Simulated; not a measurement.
# Y3Mg: the cost of one run

Computed with an electronic-structure code (DFT PBE, scalar-relativistic, plane waves, PAW, unless a step's input says otherwise).

## 1. The structure to begin with

Symmetry: Fm-3m, No. 225, cubic system. Conventional cell: a = 7.837 Å, b = 7.837 Å, c = 7.837 Å, α = 90.00°, β = 90.00°, γ = 90.00°. Around Y (site symmetry m-3m) lie 8 Y at 3.39 Å. Y (site symmetry -43m) is surrounded by 4 Y at 3.39 Å and 4 Mg at 3.39 Å. Around Mg (site symmetry m-3m) lie 8 Y at 3.39 Å.

Coordinates:

```
Y Mg
1.0
     0.00000    3.91855    3.91855
     3.91855    0.00000    3.91855
     3.91855    3.91855    0.00000
Y Mg
3 1
Direct
  0.50000 0.50000 0.50000
  0.25000 0.25000 0.25000
  0.75000 0.75000 0.75000
  0.00000 0.00000 0.00000
```

The structure comes from the Materials Project (structure only).

## 2. A distortion of lower symmetry

The change: strain xx, yy, zz, yz, xz, xy = +1.6, +1.6, +1.6, -1.0, +1.0, +1.0 %; atoms moved by 0.15 Å root mean square, at most 0.23 Å.

The input, input.yaml:

```yaml
crystal:
  lattice:
    - [0.07837098, 3.9417859956, 3.9417859956]
    - [4.0201569756, 0.0, 4.0201569756]
    - [4.0201569756, 4.0201569756, 0.0]
  atoms:
    - { symbol: "Y", position: [0.5352394231, 0.4882535256, 0.4882535256] }
    - { symbol: "Y", position: [0.2717100681, 0.2427633106, 0.2427633106] }
    - { symbol: "Y", position: [0.7445598852, 0.7518133716, 0.7518133716] }
    - { symbol: Mg, position: [-0.0515093764, 0.0171697921, 0.0171697921] }
basis:
  ecutwfc: 420
kpoints:
  mp_grid: { grid: [8, 9, 9] }
hamiltonian:
  xc: pbe
scf:
  occupations: { method: gaussian, width: 0.1 }
output:
  forces: true
  stress: true
  eigenvalues: true
  populations: true
```

What time and memory should one allow on 1 thread of an Arm CPU, shared host?

About 65 s, with a peak of 0.66 GiB.
